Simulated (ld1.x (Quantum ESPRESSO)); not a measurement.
**An ultrasoft potential for Tb, from input to tests**

Task: generate the file, and judge it by its errors in other configurations, its logarithmic derivatives, its ghosts and its cutoff.

Program: ld1.x (Quantum ESPRESSO) 7.5. Reference atom: PBEsol, scalar-relativistic, spherical and spin-unpolarised. All values are calculated.

## (1) The design

The settings as typed:

- element: terbium (Tb, Z = 65)
- type: ultrasoft
- frozen core: [Kr] 4d10
- valence charge: 19
- reference configuration: 4f8 5s2 5p6 5d1 6s2 6p0
- partial waves: 5s (bound): rcut 1.70, rcutus 2.20 bohr; 6s (bound): rcut 1.70, rcutus 2.20 bohr; 5p (bound): rcut 2.02, rcutus 2.14 bohr; 6p (bound, empty): rcut 2.02, rcutus 2.14 bohr; 5d (bound): rcut 1.55, rcutus 1.95 bohr; 5d channel at 2.2 Ry: rcut 1.55, rcutus 1.95 bohr; 4f (bound): rcut 1.10, rcutus 1.50 bohr; 4f channel at 0.25 Ry: rcut 1.10, rcutus 1.50 bohr
- local potential: all-electron potential smoothed inside 2.35 bohr (lloc = -2)
- core correction: not asked for
- augmentation charge: PSQ, radius 0.80 bohr

An earlier all-electron run gives the scale for the radii.

All-electron outer shells of the reference configuration (PBEsol, scalar-relativistic, ld1.x):

| shell | level (eV) | outermost node (bohr) | outermost maximum (bohr) |
| --- | --- | --- | --- |
| 4p | -287.26 | 0.28 | 0.53 |
| 4d | -153.75 | 0.26 | 0.55 |
| 5s | -51.30 | 0.64 | 1.18 |
| 5p | -27.90 | 0.69 | 1.33 |
| 4f | -9.00 | – | 0.55 |
| 6s | -4.22 | 1.57 | 3.32 |
| 5d | -2.44 | 0.77 | 1.94 |
| 6p | -1.31 | 1.89 | 4.48 |

## (2) Generation

Contents of Tb.in:

```
 &input
   title='Tb', zed=65., rel=1, dft='PBESOL', iswitch=3,
   config='[Xe] 4f8 5d1 6s2 6p0',
   nld=4, rlderiv=2.55, eminld=-6.0, emaxld=5.0, deld=0.02
 /
 &inputp
   pseudotype=3, tm=.true., lloc=-2, rcloc=2.35,
   nlcc=.false.,
   which_augfun='PSQ', rmatch_augfun=0.80,
   file_pseudopw='Tb.UPF', file_wfcaegen='ae.wfc', file_wfcncgen='nc.wfc', file_beta='beta', file_chi='chi', file_wfcusgen='us.wfc'
 /
8
5S  1  0   2.00   0.00  1.70  2.20  0.0
6S  2  0   2.00   0.00  1.70  2.20  0.0
5P  2  1   6.00   0.00  2.02  2.14  0.0
6P  3  1   0.00   0.00  2.02  2.14  0.0
5D  3  2   1.00   0.00  1.55  1.95  0.0
5D  3  2   0.00   2.20  1.55  1.95  0.0
4F  4  3   8.00   0.00  1.10  1.50  0.0
4F  4  3   0.00   0.25  1.10  1.50  0.0
 &test
   configts(1)='4f8 5s2 5p6 5d1 6s2 6p0'
 /
```

Launch:

```sh
$ ld1.x < Tb.in > Tb.out
```

Output in Tb.out (without the banner and most projector matrices):

```text
     Program LD1 v.7.5
     --------------------------- All-electron run ----------------------------

     Tb
     scalar relativistic calculation

     atomic number is 65.00
     dft =PBESOL   lsd =0 sic =0 latt =0  beta=0.20 tr2=1.0E-14
     Exchange-correlation= PBESOL
                           (   1   4  10   8   0   0   0)
     mesh =1263 r(mesh) =  99.54529 a.u. xmin = -7.00 dx = 0.01250
     1 Ry =  13.60569312 eV, c = 137.03599908

     n l     nl                  e(Ry)          e(Ha)          e(eV)
     1 0     1S 1( 2.00)     -3810.7064     -1905.3532    -51847.3021
     2 0     2S 1( 2.00)      -632.1449      -316.0725     -8600.7702
     2 1     2P 1( 6.00)      -561.8107      -280.9053     -7643.8234
     3 0     3S 1( 2.00)      -140.6434       -70.3217     -1913.5508
     3 1     3P 1( 6.00)      -118.9577       -59.4789     -1618.5021
     4 0     4S 1( 2.00)       -28.2628       -14.1314      -384.5357
     4 1     4P 1( 6.00)       -21.1129       -10.5564      -287.2554
     3 2     3D 1(10.00)       -90.6944       -45.3472     -1233.9603
     5 0     5S 1( 2.00)        -3.7705        -1.8852       -51.2996
     5 1     5P 1( 6.00)        -2.0507        -1.0254       -27.9012
     4 2     4D 1(10.00)       -11.3007        -5.6504      -153.7542
     4 3     4F 1( 8.00)        -0.6618        -0.3309        -9.0044
     5 2     5D 1( 1.00)        -0.1797        -0.0899        -2.4455
     6 0     6S 1( 2.00)        -0.3099        -0.1549        -4.2161
     6 1     6P 1( 0.00)        -0.0965        -0.0482        -1.3126

     final scf error:  8.0E-15 reached in  31 iterations

     Etot =  -23409.727137 Ry,  -11704.863568 Ha, -318505.563513 eV

     Ekin =   25196.544806 Ry,   12598.272403 Ha,  342816.456387 eV
     Encl =  -57191.309448 Ry,  -28595.654724 Ha, -778127.405647 eV
     Eh   =    9088.163451 Ry,    4544.081726 Ha,  123650.762967 eV
     Exc  =    -503.125946 Ry,    -251.562973 Ha,   -6845.377220 eV

     normalization and overlap integrals

     s(1S/1S) =  1.000000  <r> =   0.0215  <r2> =    0.0006  r(max) =   0.0136
     s(2S/2S) =  1.000000  <r> =   0.0915  <r2> =    0.0099  r(max) =   0.0772
     s(2P/2P) =  1.000000  <r> =   0.0809  <r2> =    0.0080  r(max) =   0.0632
     s(3S/3S) =  1.000000  <r> =   0.2395  <r2> =    0.0655  r(max) =   0.2205
     s(3P/3P) =  1.000000  <r> =   0.2382  <r2> =    0.0657  r(max) =   0.2150
     s(4S/4S) =  1.000000  <r> =   0.5410  <r2> =    0.3303  r(max) =   0.5031
     s(4P/4P) =  1.000000  <r> =   0.5728  <r2> =    0.3732  r(max) =   0.5289
     s(3D/3D) =  1.000000  <r> =   0.2166  <r2> =    0.0551  r(max) =   0.1761
     s(5S/5S) =  1.000000  <r> =   1.3064  <r2> =    1.9206  r(max) =   1.1772
     s(5P/5P) =  1.000000  <r> =   1.5342  <r2> =    2.6775  r(max) =   1.3339
     s(4D/4D) =  1.000000  <r> =   0.6216  <r2> =    0.4482  r(max) =   0.5491
     s(4F/4F) =  1.000000  <r> =   0.8408  <r2> =    0.9338  r(max) =   0.5491
     s(5D/5D) =  1.000000  <r> =   2.8381  <r2> =   10.0238  r(max) =   1.9408
     s(6S/6S) =  1.000000  <r> =   3.9196  <r2> =   17.4610  r(max) =   3.3222
     s(6P/6P) =  1.000000  <r> =   5.5371  <r2> =   35.4839  r(max) =   4.4844

     ------------------------ End of All-electron run ------------------------

     --------------------- Generating US pseudopotential ---------------------

      Generating local potential from pseudized AE potential:
      Matching radius rcloc =   2.3500
      Enforcing V''(0)=0 (lloc=-2)

      Local pseudo, rcloc= 2.341 Estimated cut-off energy=     5.93 Ry
      Wfc-us  5S rcutus= 2.227  Estimated cut-off energy=    11.31 Ry
      Wfc-us  6S rcutus= 2.227  Estimated cut-off energy=    22.93 Ry
      Wfc-us  5P rcutus= 2.118  Estimated cut-off energy=    18.57 Ry
      Wfc-us  6P rcutus= 2.118  Estimated cut-off energy=    32.00 Ry
      Wfc-us  5D rcutus= 1.965  Estimated cut-off energy=    28.73 Ry
      Wfc-us  5D rcutus= 1.965  Estimated cut-off energy=    36.33 Ry
      Wfc-us  4F rcutus= 1.493  Estimated cut-off energy=    71.88 Ry
      Wfc-us  4F rcutus= 1.493  Estimated cut-off energy=   107.82 Ry

     Q pseudized with Bessel functions
     Expected ecutrho=     827.4774 due to l1=  3   l2=  3

     ------------------- End of pseudopotential generation -------------------

     [... the all-electron block is printed once more ...]


     Computing logarithmic derivative in   2.53928
     Computing logarithmic derivative in   2.53928
     Computing the partial wave expansion
     R is outside the sphere for l=    0 j= 0.00
     R is outside the sphere for l=    0 j= 0.00
     R is outside the sphere for l=    1 j= 0.00
     R is outside the sphere for l=    1 j= 0.00
     R is outside the sphere for l=    2 j= 0.00
     R is outside the sphere for l=    2 j= 0.00
     R is outside the sphere for l=    3 j= 0.00
     R is outside the sphere for l=    3 j= 0.00

     ---------------------- Testing the pseudopotential ----------------------

     Tb
     scalar relativistic calculation

     atomic number is 65.00   valence charge is 19.00
     dft =PBESOL   lsd =0 sic =0 latt =0  beta=0.20 tr2=1.0E-14
     mesh =1263 r(mesh) =  99.54529 xmin = -7.00 dx = 0.01250

     n l     nl             e AE (Ry)        e PS (Ry)    De AE-PS (Ry)
     4 3     4F   1( 8.00)       -0.66181       -0.66176       -0.00005
     1 0     5S   1( 2.00)       -3.77045       -3.77041       -0.00004
     2 1     5P   1( 6.00)       -2.05070       -2.05067       -0.00003
     3 2     5D   1( 1.00)       -0.17974       -0.17973       -0.00001
     2 0     6S   1( 2.00)       -0.30987       -0.30987       -0.00001
     3 1     6P   1( 0.00)       -0.09648       -0.09647       -0.00000

     eps = 6.5E-15  iter =  7

     Etot =  -23409.727137 Ry,  -11704.863568 Ha, -318505.563513 eV
     Etotps =  -257.973995 Ry,    -128.986997 Ha,   -3509.915006 eV

     Ekin =      61.192704 Ry,      30.596352 Ha,     832.569157 eV
     Encl =    -506.521068 Ry,    -253.260534 Ha,   -6891.570213 eV
     Ehrt =     240.113904 Ry,     120.056952 Ha,    3266.916097 eV
     Ecxc =     -25.973957 Ry,     -12.986978 Ha,    -353.393687 eV
     Epseu=     -26.785578 Ry,     -13.392789 Ha,    -364.436360 eV

     ---------------------- End of pseudopotential test ----------------------
```

Wall time 2.2 s (1 thread of Neoverse-N1, shared host). (Generation and the later configuration tests together.)

All-electron and pseudo partial waves u(r) = r·R(r), from the program's wave files:

| r (bohr) | 6p AE | 6p PS |
| --- | --- | --- |
| 0.110 | -0.0271 | -0.0080 |
| 0.220 | -0.0525 | -0.0310 |
| 0.330 | 0.0600 | -0.0660 |
| 0.440 | 0.1111 | -0.1086 |
| 0.550 | 0.0803 | -0.1533 |
| 0.660 | 0.0094 | -0.1948 |
| 0.770 | -0.0661 | -0.2284 |
| 0.880 | -0.1276 | -0.2505 |
| 0.990 | -0.1686 | -0.2592 |
| 1.100 | -0.1890 | -0.2543 |
| 1.210 | -0.1913 | -0.2370 |
| 1.320 | -0.1791 | -0.2095 |
| 1.430 | -0.1559 | -0.1746 |
| 1.540 | -0.1250 | -0.1351 |
| 1.650 | -0.0888 | -0.0934 |
| 1.760 | -0.0496 | -0.0511 |
| 1.870 | -0.0089 | -0.0091 |
| 1.980 | 0.0321 | 0.0321 |
| 2.090 | 0.0724 | 0.0724 |
| 2.200 | 0.1114 | 0.1114 |
| 2.310 | 0.1487 | 0.1487 |
| 2.420 | 0.1841 | 0.1841 |
| 2.530 | 0.2173 | 0.2173 |
| 2.640 | 0.2483 | 0.2483 |
| 2.750 | 0.2770 | 0.2770 |
| 2.860 | 0.3035 | 0.3035 |

## (3) Testing the new file in other configurations

Contents of Tb.test.in:

```
 &input
   title='Tb', zed=65., rel=1, dft='PBESOL', iswitch=2,
   config='[Xe] 4f8 5d1 6s2 6p0'
 /
 &test
   file_pseudo='Tb.UPF', nconf=8,
   configts(1)='4f8 5s2 5p6 5d1 6s2 6p0',
   configts(2)='4f9 5s2 5p6 5d0 6s2 6p0',
   configts(3)='4f9 5s2 5p6 5d0 6s1 6p0',
   configts(4)='4f9 5s2 5p6 5d0 6s0 6p0',
   configts(5)='4f8 5s2 5p6 5d1 6s1 6p0',
   configts(6)='4f9 5s2 5p6 5d0 6s0 6p1',
   configts(7)='4f9 5s2 5p6 5d0.5 6s1.5 6p0',
   configts(8)='4f9 5s2 5p5 5d0 6s2 6p0'
 /
```

Launch:

```sh
$ ld1.x < Tb.test.in > Tb.test.out
```

Tb.test.out, the pseudopotential blocks:

```text
     ---------------------- Testing the pseudopotential ----------------------

     Tb
     scalar relativistic calculation

     atomic number is 65.00   valence charge is 19.00
     dft =PBESOL   lsd =0 sic =0 latt =0  beta=0.20 tr2=1.0E-14
     mesh =1263 r(mesh) =  99.54529 xmin = -7.00 dx = 0.01250

     n l     nl             e AE (Ry)        e PS (Ry)    De AE-PS (Ry)
     4 3     4F   1( 8.00)       -0.66181       -0.66176       -0.00005
     1 0     5S   1( 2.00)       -3.77045       -3.77041       -0.00004
     2 1     5P   1( 6.00)       -2.05070       -2.05067       -0.00003
     3 2     5D   1( 1.00)       -0.17974       -0.17973       -0.00001
     2 0     6S   1( 2.00)       -0.30987       -0.30987       -0.00001
     3 1     6P   1( 0.00)       -0.09648       -0.09647       -0.00000

     eps = 2.9E-15  iter =  8

     Etot =  -23409.727137 Ry,  -11704.863568 Ha, -318505.563513 eV
     Etotps =  -257.973996 Ry,    -128.986998 Ha,   -3509.915023 eV

     Ekin =      61.192703 Ry,      30.596352 Ha,     832.569140 eV
     Encl =    -506.521069 Ry,    -253.260534 Ha,   -6891.570219 eV
     Ehrt =     240.113905 Ry,     120.056952 Ha,    3266.916102 eV
     Ecxc =     -25.973957 Ry,     -12.986978 Ha,    -353.393688 eV
     Epseu=     -26.785578 Ry,     -13.392789 Ha,    -364.436358 eV

     ---------------------- End of pseudopotential test ----------------------
```

7 tests gave no usable energy difference (4f9 5s2 5p6 5d0 6s2 6p0; 4f9 5s2 5p6 5d0 6s1 6p0; 4f9 5s2 5p6 5d0 6s0 6p0; 4f8 5s2 5p6 5d1 6s1 6p0; others); the test run stopped with "negative rho".

## (4) Logarithmic derivatives

Taken from the files of the generation run. The phase is arctan(r·u′/u) with u = r·R, unwrapped, with energies in Ry. A pole is an energy at which the radial function vanishes at the test radius. The pseudo phase is shifted by a multiple of π to meet the all-electron one at the reference energy. Levels narrower than the energy grid can be missing from the poles. The last column is the largest difference on the grid between −1 and +1 Ry.

| channel | radius (bohr) | reference (Ry) | poles AE | poles PS | window around the reference with phases within 0.05 rad (Ry) | largest difference near zero (rad) |
| --- | --- | --- | --- | --- | --- | --- |
| s | 2.54 | -0.31 | -3.62, 4.31 | -3.62, 4.17 | the whole range | 0.003 |
| p | 2.54 | -0.10 | -1.69 | -1.69 | the whole range | 0.000 |
| d | 2.54 | -0.18 | 1.10 | 1.10 | the whole range | 0.000 |
| f | 2.54 | -0.66 | -0.61, 4.56 | -0.61, 4.72 | the whole range | 0.000 |

Phases (rad) along the scan:

```
E (Ry)    s AE    s PS    f AE    f PS
 -6.00   1.378   1.378   1.419   1.419
 -5.48   1.361   1.361   1.413   1.413
 -4.96   1.333   1.333   1.406   1.406
 -4.44   1.269   1.269   1.398   1.398
 -3.92   0.203   0.202   1.389   1.389
 -3.40  -1.676  -1.676   1.378   1.378
 -2.88  -1.758  -1.758   1.364   1.364
 -2.36  -1.806  -1.806   1.347   1.347
 -1.84  -1.855  -1.855   1.323   1.323
 -1.32  -1.918  -1.918   1.285   1.285
 -0.80  -2.016  -2.016   1.076   1.076
 -0.28  -2.199  -2.199  -1.833  -1.833
  0.24  -2.624  -2.625  -1.927  -1.927
  0.76  -3.506  -3.509  -2.044  -2.043
  1.28  -4.139  -4.143  -2.275  -2.274
  1.80  -4.398  -4.402  -2.895  -2.885
  2.32  -4.524  -4.528  -3.898  -3.880
  2.84  -4.598  -4.603  -4.352  -4.339
  3.36  -4.649  -4.654  -4.534  -4.522
  3.88  -4.686  -4.693  -4.631  -4.619
  4.40  -4.717  -4.727  -4.696  -4.682
  4.92  -4.745  -4.758  -4.747  -4.729
```

## (5) Plane-wave convergence, by spherical Bessel functions

A separate test, outside the generator: the pseudo-atom's Hamiltonian at the reference potential is diagonalised in spherical Bessel functions j_l(qr) that vanish at 20 bohr, with q² up to the cutoff.

All-electron valence levels (Ry): 5s -3.7704, 6s -0.3099, 5p -2.0507, 6p -0.0965, 5d -0.1797, 4f -0.6618. The lowest levels of each channel (Ry) by cutoff; the last column sums, over occupied levels, occupation times the distance from the level at 400 Ry. A positive value at high cutoff is not a bound level.

```csv
cutoff (Ry),s #1,s #2,p #1,p #2,d #1,f #1,Σ f·Δε (mRy)
8,-3.7585,-0.2869,-1.9432,-0.0814,-0.1000,0.0980,6878.0
18,-3.7703,-0.3098,-2.0504,-0.0949,-0.1758,0.0979,6088.6
35,-3.7706,-0.3104,-2.0510,-0.0965,-0.1805,-0.5275,1075.4
60,-3.7706,-0.3104,-2.0510,-0.0965,-0.1806,-0.6599,16.1
70,-3.7706,-0.3104,-2.0510,-0.0965,-0.1806,-0.6607,9.1
100,-3.7706,-0.3104,-2.0510,-0.0965,-0.1806,-0.6617,1.1
120,-3.7706,-0.3104,-2.0510,-0.0965,-0.1806,-0.6618,0.9
160,-3.7706,-0.3104,-2.0510,-0.0965,-0.1806,-0.6619,0.2
400,-3.7706,-0.3104,-2.0510,-0.0965,-0.1806,-0.6619,0.0
```

The sum stays within 10 mRy from 70 Ry and within 1 mRy from 120 Ry. The sum leaves out empty levels, which can need more. Ghost test: no level below the all-electron spectrum of its channel (s, p, d, f tested).

## (6) What came out

| quantity | value |
| --- | --- |
| cutoffs for 10 and 1 mRy, occupied levels | 70 Ry and 120 Ry |
| bound ghosts | none found |
| configuration tests | no usable energy difference |
| largest phase difference near zero energy, channels read | 0.003 rad |
| lowest eigenvalue of the overlap (Bessel basis) | 0.077 (s) |
| density cutoff estimated by the generator | 827 Ry |

What this shows: The test run broke off, so later configurations gave nothing; no test gave an energy difference. It counts as of middling hardness, with 70 Ry needed at the looser tolerance. The slowest occupied level is 4f: taken alone it needs 80 Ry to come within 1 mRy, against 25 Ry for 5d. It is free of bound ghosts as far as tested. Near zero energy the phases of the channels with partial waves agree within 0.003 rad. These are tests on the free atom; a crystal test is still owed.
